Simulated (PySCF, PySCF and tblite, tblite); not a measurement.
# F2C=CHCOOEt (F cis to ester) (C₅H₆F₂O₂): conformers and averaged spectra

Aim: find the conformers of F2C=CHCOOEt (F cis to ester) (C₅H₆F₂O₂) (`CCOC(=O)C=C(F)F`), weigh them, and average their properties.

Programs: PySCF 2.14.0 with density-fitted response routines of our own, and tblite 0.8.0. All values are computed, except where a source is named. Atoms count from 0 throughout.

## 1. The molecule as given

15 atoms, charge 0, multiplicity 1; geometry from: MMFF94s geometry.

Bonds of the start (Å): C0–C1 1.50, C0–H10 1.09, C0–H11 1.09, C0–H9 1.11, C1–H12 1.11, C1–H13 1.09, C1–O2 1.44, C3–C5 1.46, C3–O4 1.24, C5–C6 1.34, C5–H14 1.09, C6–F7 1.34, C6–F8 1.35, O2–C3 1.34.

## 2. GFN2-xTB relaxation, conformer 1

Job settings and geometry (Å):

```
{"job": {"xc": "GFN2-xTB", "basis": "xTB", "kind": "relax"}, "charge": 0, "multiplicity": 1}
C     -2.291700     0.118600    -0.206500
C     -1.276200    -0.977000    -0.377300
O      0.020400    -0.422600    -0.678300
C      0.775100    -0.050300     0.362800
O      0.469900    -0.164900     1.558300
C      2.065200     0.502900    -0.031700
C      2.498700     0.676300    -1.283300
F      1.758800     0.336100    -2.345200
F      3.727500     1.204400    -1.476800
H     -3.297800    -0.299500    -0.019400
H     -2.044300     0.779000     0.627200
H     -2.343100     0.742400    -1.102700
H     -1.225500    -1.615300     0.534400
H     -1.547600    -1.627500    -1.209200
H      2.706000     0.805400     0.796600
```

Command:

```
$ OMP_NUM_THREADS=1 python ens_run.py task.json out
```

One launch serves the whole session.

Log:

```text
step      E/eV     max force
  0    -852.71736    2.399
  1    -852.81765    2.723
  2    -852.89739    0.763
  3    -852.93597    0.582
  4    -852.95675    0.613
  5    -852.96318    0.352
  6    -852.96716    0.211
  7    -852.96899    0.121
  8    -852.96976    0.068
  9    -852.97011    0.040
 10    -852.97011    0.040
 11    -852.97020    0.036
 12    -852.97039    0.037
 13    -852.97048    0.036
 14    -852.97061    0.032
 15    -852.97067    0.030
 16    -852.97072    0.020
 17    -852.97076    0.020
 18    -852.97080    0.018
 19    -852.97083    0.013
 20    -852.97086    0.014
 21    -852.97089    0.017
 22    -852.97091    0.019
 23    -852.97094    0.017
 24    -852.97097    0.018
 25    -852.97101    0.018
 26    -852.97105    0.014
 27    -852.97107    0.014
 28    -852.97109    0.013
 29    -852.97112    0.016
 30    -852.97115    0.019
 31    -852.97118    0.015
 32    -852.97120    0.012
 33    -852.97122    0.012
 34    -852.97125    0.015
 35    -852.97128    0.018
 36    -852.97131    0.015
 37    -852.97133    0.010
 38    -852.97136    0.016
 39    -852.97138    0.016
 40    -852.97140    0.010
 41    -852.97141    0.006
 42    -852.97141    0.009
 43    -852.97142    0.011
 44    -852.97143    0.010
 45    -852.97143    0.007
 46    -852.97144    0.005
 47    -852.97144    0.004
 48    -852.97144    0.006
 49    -852.97145    0.006
 50    -852.97146    0.006
 51    -852.97146    0.006
 52    -852.97147    0.005
 53    -852.97147    0.004
 54    -852.97147    0.003
```

Relaxing gained 0.254 eV and moved the atoms by 0.05 Å on average (rms).

**GFN2-xTB relaxation, conformer 2**

Job settings and geometry (Å):

```
{"job": {"xc": "GFN2-xTB", "basis": "xTB", "kind": "relax"}, "charge": 0, "multiplicity": 1}
C     -2.227700     0.315400     0.835900
C     -1.689000    -0.277800    -0.452100
O     -0.346200    -0.784000    -0.219000
C      0.643600     0.132600    -0.388200
O      0.514800     1.296500    -0.670800
C      1.903600    -0.572600    -0.122300
C      3.078400     0.065100    -0.198600
F      3.169200     1.374100    -0.507400
F      4.214600    -0.634300     0.056300
H     -3.273800     0.646400     0.700400
H     -2.209500    -0.416400     1.648100
H     -1.640800     1.172600     1.160600
H     -2.304600    -1.135000    -0.733700
H     -1.703900     0.438100    -1.270100
H      1.867000    -1.612600     0.138900
```

Log:

```text
step      E/eV     max force
  0    -852.70555    1.930
  1    -852.83391    1.219
  2    -852.89678    1.199
  3    -852.93032    0.678
  4    -852.94978    0.289
  5    -852.95546    0.203
  6    -852.95813    0.166
  7    -852.95998    0.176
  8    -852.96162    0.200
  9    -852.96264    0.120
 10    -852.96324    0.073
 11    -852.96360    0.050
 12    -852.96387    0.052
 13    -852.96412    0.047
 14    -852.96431    0.034
 15    -852.96431    0.034
 16    -852.96440    0.028
 17    -852.96454    0.029
 18    -852.96457    0.025
 19    -852.96461    0.024
 20    -852.96469    0.017
 21    -852.96471    0.014
 22    -852.96474    0.013
 23    -852.96476    0.013
 24    -852.96478    0.019
 25    -852.96480    0.015
 26    -852.96481    0.011
 27    -852.96483    0.009
 28    -852.96484    0.009
 29    -852.96485    0.007
 30    -852.96486    0.008
 31    -852.96487    0.010
 32    -852.96488    0.013
 33    -852.96490    0.016
 34    -852.96494    0.016
 35    -852.96496    0.013
 36    -852.96499    0.010
 37    -852.96500    0.010
 38    -852.96502    0.011
 39    -852.96503    0.009
 40    -852.96504    0.008
 41    -852.96505    0.008
 42    -852.96506    0.008
 43    -852.96507    0.008
 44    -852.96509    0.010
 45    -852.96509    0.010
 46    -852.96510    0.009
 47    -852.96511    0.008
 48    -852.96512    0.007
 49    -852.96512    0.006
 50    -852.96513    0.005
 51    -852.96513    0.004
 52    -852.96513    0.003
```

The energy fell by 0.260 eV, and the atoms moved 0.06 Å (root mean square).

**GFN2-xTB relaxation, conformer 3**

Job settings and geometry (Å):

```
{"job": {"xc": "GFN2-xTB", "basis": "xTB", "kind": "relax"}, "charge": 0, "multiplicity": 1}
C      2.433700    -0.415300    -0.251900
C      1.347600     0.598100     0.108300
O      0.086100     0.018100    -0.192800
C     -0.979100     0.824100     0.075500
O     -0.921200     1.937700     0.572800
C     -2.270500     0.198300    -0.252800
C     -2.438600    -1.010000    -0.779700
F     -1.399500    -1.823700    -1.061700
F     -3.692600    -1.439200    -1.024600
H      2.367400    -0.660500    -1.312100
H      3.418300    -0.021700    -0.030500
H      2.278400    -1.351000     0.301700
H      1.399700     0.815700     1.200100
H      1.500100     1.514800    -0.459200
H     -3.134100     0.822500    -0.034200
```

Log:

```text
step      E/eV     max force
  0    -852.71402    1.824
  1    -852.83113    1.131
  2    -852.88761    1.214
  3    -852.92162    0.436
  4    -852.93991    0.346
  5    -852.94597    0.316
  6    -852.94853    0.227
  7    -852.94976    0.100
  8    -852.95036    0.061
  9    -852.95052    0.032
 10    -852.95052    0.032
 11    -852.95057    0.021
 12    -852.95067    0.036
 13    -852.95076    0.036
 14    -852.95087    0.031
 15    -852.95098    0.028
 16    -852.95107    0.041
 17    -852.95114    0.026
 18    -852.95119    0.025
 19    -852.95124    0.022
 20    -852.95131    0.021
 21    -852.95136    0.021
 22    -852.95140    0.021
 23    -852.95142    0.020
 24    -852.95145    0.017
 25    -852.95148    0.018
 26    -852.95151    0.014
 27    -852.95154    0.017
 28    -852.95157    0.017
 29    -852.95159    0.012
 30    -852.95162    0.013
 31    -852.95164    0.013
 32    -852.95167    0.013
 33    -852.95169    0.014
 34    -852.95172    0.014
 35    -852.95175    0.015
 36    -852.95178    0.013
 37    -852.95180    0.011
 38    -852.95181    0.009
 39    -852.95182    0.008
 40    -852.95183    0.008
 41    -852.95184    0.008
 42    -852.95184    0.007
 43    -852.95185    0.006
 44    -852.95185    0.005
 45    -852.95185    0.005
 46    -852.95185    0.003
```

Relaxing gained 0.238 eV and moved the atoms by 0.05 Å on average (rms).

## 3. GFN2-xTB relaxation, conformer 4

Job settings and geometry (Å):

```
{"job": {"xc": "GFN2-xTB", "basis": "xTB", "kind": "relax"}, "charge": 0, "multiplicity": 1}
C     -2.613100    -0.218600     1.031600
C     -1.519900     0.416800     0.198300
O     -0.266100    -0.207300     0.583500
C      0.802500     0.282300    -0.100700
O      0.789900     1.142900    -0.936500
C      1.976300    -0.449500     0.394500
C      3.199000    -0.191700    -0.084600
F      3.418700     0.739200    -1.029200
F      4.251600    -0.895700     0.408400
H     -2.437800    -0.075100     2.106300
H     -3.594500     0.222000     0.781400
H     -2.671000    -1.298900     0.859300
H     -1.711400     0.245300    -0.847600
H     -1.464100     1.487600     0.407200
H      1.835400    -1.191300     1.163300
```

Log:

```text
step      E/eV     max force
  0    -852.68784    1.836
  1    -852.82109    1.216
  2    -852.87471    1.075
  3    -852.90609    0.508
  4    -852.92543    0.521
  5    -852.93162    0.351
  6    -852.93472    0.154
  7    -852.93672    0.204
  8    -852.93895    0.166
  9    -852.94004    0.116
 10    -852.94060    0.080
 11    -852.94086    0.056
 12    -852.94108    0.048
 13    -852.94127    0.046
 14    -852.94146    0.037
 15    -852.94146    0.037
 16    -852.94154    0.031
 17    -852.94165    0.045
 18    -852.94168    0.027
 19    -852.94171    0.024
 20    -852.94183    0.024
 21    -852.94185    0.028
 22    -852.94189    0.015
 23    -852.94192    0.014
 24    -852.94195    0.011
 25    -852.94197    0.011
 26    -852.94198    0.012
 27    -852.94200    0.010
 28    -852.94201    0.008
 29    -852.94201    0.005
 30    -852.94202    0.005
 31    -852.94202    0.006
 32    -852.94202    0.005
 33    -852.94203    0.005
 34    -852.94203    0.005
 35    -852.94203    0.003
```

The energy fell by 0.254 eV, and the atoms moved 0.05 Å (root mean square).

## 4. Shieldings, conformer 1: PBE0/pcSseg-1

Job settings and geometry (Å):

```
{"job": {"xc": "PBE0", "basis": "pcSseg-1", "kind": "nmr", "pop": true}, "charge": 0, "multiplicity": 1}
C     -2.302295     0.128494    -0.203237
C     -1.272711    -0.979626    -0.368243
O      0.024826    -0.446401    -0.645689
C      0.754065    -0.053342     0.395895
O      0.415000    -0.138439     1.547835
C      2.067428     0.500494    -0.010792
C      2.481708     0.664631    -1.257436
F      1.829806     0.377014    -2.361662
F      3.664553     1.169439    -1.571287
H     -3.286592    -0.308621    -0.063045
H     -2.059857     0.736002     0.665332
H     -2.316787     0.762017    -1.086760
H     -1.218902    -1.587579     0.540686
H     -1.504594    -1.609893    -1.228575
H      2.719938     0.793799     0.795779
```

Log:

```text
coarse grid: 13496 points
cycle   1  E = -543.3198738149  dE =  1.599e+00  |g| = 1.101e+00  |ddm| = 3.509e+00
cycle   2  E = -542.7789928932  dE =  5.409e-01  |g| = 1.995e+00  |ddm| = 2.426e+00
cycle   3  E = -543.5242637981  dE = -7.453e-01  |g| = 3.688e-01  |ddm| = 1.927e+00
cycle   4  E = -543.5480103929  dE = -2.375e-02  |g| = 1.153e-01  |ddm| = 3.222e-01
cycle   5  E = -543.5500984996  dE = -2.088e-03  |g| = 2.970e-02  |ddm| = 7.202e-02
cycle   6  E = -543.5502790161  dE = -1.805e-04  |g| = 7.370e-03  |ddm| = 2.646e-02
cycle   7  E = -543.5502894124  dE = -1.040e-05  |g| = 2.061e-03  |ddm| = 6.077e-03
cycle   8  E = -543.5502901359  dE = -7.235e-07  |g| = 7.055e-04  |ddm| = 1.907e-03
final grid: 133896 points
cycle   9  E = -543.6369327414  dE = -3.064e-05  |g| = 1.350e-02  |ddm| = 2.678e-02
cycle  10  E = -543.6368882143  dE =  4.453e-05  |g| = 2.086e-02  |ddm| = 2.237e-02
cycle  11  E = -543.6369655853  dE = -7.737e-05  |g| = 2.385e-03  |ddm| = 1.453e-02
cycle  12  E = -543.6369665974  dE = -1.012e-06  |g| = 4.765e-04  |ddm| = 1.731e-03
cycle  13  E = -543.6369666328  dE = -3.536e-08  |g| = 1.795e-04  |ddm| = 4.293e-04
cycle  14  E = -543.6369666392  dE = -6.427e-09  |g| = 4.308e-05  |ddm| = 1.532e-04
cycle  15  E = -543.6369666396  dE = -3.977e-10  |g| = 1.436e-05  |ddm| = 4.367e-05
converged SCF energy = -543.6369666396

GIAO shielding tensors (ppm)
atom      isotropic    diamagn.    paramagn.     s11        s22        s33       span
  0 C      170.247     249.179     -78.931    150.491    173.762    186.488     35.997
  1 C      123.822     245.228    -121.406     83.044    121.634    166.787     83.743
  2 O      124.126     404.212    -280.086    -43.094    185.596    229.875    272.969
  3 C       18.701     251.196    -232.494    -78.590     59.909     74.785    153.374
  4 O     -100.037     404.160    -504.197   -375.829   -221.478    297.195    673.024
  5 C      102.826     256.812    -153.986     53.238    117.765    137.475     84.236
  6 C       10.536     248.831    -238.295    -76.248     50.475     57.382    133.630
  7 F      227.450     475.899    -248.449    148.834    263.917    269.600    120.766
  8 F      237.518     469.724    -232.205    185.745    229.556    297.253    111.508
  9 H       30.783      28.221       2.562     26.779     27.496     38.075     11.296
 10 H       29.917      31.270      -1.353     25.375     29.946     34.430      9.054
 11 H       30.427      30.428      -0.001     26.476     28.858     35.948      9.472
 12 H       26.640      30.901      -4.261     22.726     26.601     30.593      7.867
 13 H       27.743      29.969      -2.226     22.426     27.916     32.887     10.461
 14 H       26.758      29.138      -2.380     23.094     27.850     29.329      6.236
```

Run time: 21 s. Hardware: 1 thread of Arm Neoverse V2, shared host; peak memory 0.81 GiB.

In short: HOMO -8.23 eV, LUMO -1.14 eV; dipole 1.46 D.

## 5. Shieldings, conformer 2: PBE0/pcSseg-1

Job settings and geometry (Å):

```
{"job": {"xc": "PBE0", "basis": "pcSseg-1", "kind": "nmr", "pop": false}, "charge": 0, "multiplicity": 1}
C     -2.255504     0.328676     0.845922
C     -1.707002    -0.286628    -0.433190
O     -0.376111    -0.775615    -0.247998
C      0.616819     0.110030    -0.370296
O      0.472212     1.271423    -0.643498
C      1.911726    -0.567665    -0.130357
C      3.081648     0.050501    -0.195358
F      3.295176     1.314158    -0.470054
F      4.239158    -0.554994     0.018510
H     -3.286202     0.632540     0.688902
H     -2.217636    -0.393080     1.658167
H     -1.669323     1.202259     1.119969
H     -2.288870    -1.160769    -0.731707
H     -1.702951     0.454640    -1.238722
H      1.882447    -1.617488     0.107797
```

Log:

```text
coarse grid: 13496 points
cycle   1  E = -543.3221854904  dE =  1.596e+00  |g| = 1.098e+00  |ddm| = 3.500e+00
cycle   2  E = -542.8657298824  dE =  4.565e-01  |g| = 1.902e+00  |ddm| = 2.143e+00
cycle   3  E = -543.5321785138  dE = -6.664e-01  |g| = 3.131e-01  |ddm| = 1.602e+00
cycle   4  E = -543.5482473203  dE = -1.607e-02  |g| = 1.167e-01  |ddm| = 2.745e-01
cycle   5  E = -543.5505559344  dE = -2.309e-03  |g| = 2.829e-02  |ddm| = 8.434e-02
cycle   6  E = -543.5507268019  dE = -1.709e-04  |g| = 7.264e-03  |ddm| = 2.723e-02
cycle   7  E = -543.5507365489  dE = -9.747e-06  |g| = 2.795e-03  |ddm| = 6.819e-03
final grid: 133896 points
cycle   8  E = -543.6377789406  dE = -3.524e-05  |g| = 1.285e-02  |ddm| = 2.803e-02
cycle   9  E = -543.6377393875  dE =  3.955e-05  |g| = 1.953e-02  |ddm| = 2.101e-02
cycle  10  E = -543.6378095296  dE = -7.014e-05  |g| = 1.994e-03  |ddm| = 1.340e-02
cycle  11  E = -543.6378102425  dE = -7.130e-07  |g| = 4.569e-04  |ddm| = 1.487e-03
cycle  12  E = -543.6378102741  dE = -3.155e-08  |g| = 1.926e-04  |ddm| = 4.258e-04
cycle  13  E = -543.6378102822  dE = -8.103e-09  |g| = 2.590e-05  |ddm| = 1.590e-04
cycle  14  E = -543.6378102823  dE = -1.394e-10  |g| = 7.667e-06  |ddm| = 2.729e-05
converged SCF energy = -543.6378102823

GIAO shielding tensors (ppm)
atom      isotropic    diamagn.    paramagn.     s11        s22        s33       span
  0 C      170.307     248.798     -78.491    150.665    173.816    186.440     35.775
  1 C      123.729     244.952    -121.223     82.987    121.477    166.723     83.736
  2 O      115.654     403.268    -287.615    -42.848    179.776    210.033    252.881
  3 C       18.498     250.131    -231.633    -80.804     62.417     73.881    154.685
  4 O      -78.961     403.859    -482.820   -342.019   -224.130    329.266    671.285
  5 C      104.182     257.282    -153.100     48.803    122.331    141.413     92.610
  6 C       10.938     248.799    -237.861    -78.212     49.735     61.291    139.503
  7 F      230.255     473.039    -242.784    138.815    270.737    281.213    142.398
  8 F      234.561     469.200    -234.638    173.850    223.733    306.101    132.251
  9 H       30.816      27.913       2.903     26.848     27.583     38.017     11.169
 10 H       30.474      30.049       0.426     26.733     28.512     36.178      9.445
 11 H       29.917      31.174      -1.258     25.254     30.177     34.319      9.064
 12 H       27.847      29.492      -1.645     22.585     27.860     33.094     10.509
 13 H       26.654      30.684      -4.030     22.820     26.833     30.309      7.489
 14 H       26.700      31.097      -4.396     22.846     26.816     30.439      7.594
```

Run time: 19 s. Hardware: 1 thread of Arm Neoverse V2, shared host; peak memory 0.91 GiB.

This run: HOMO -8.21 eV, LUMO -1.14 eV; dipole 2.37 D.

(Continued in part 2 of 3.)
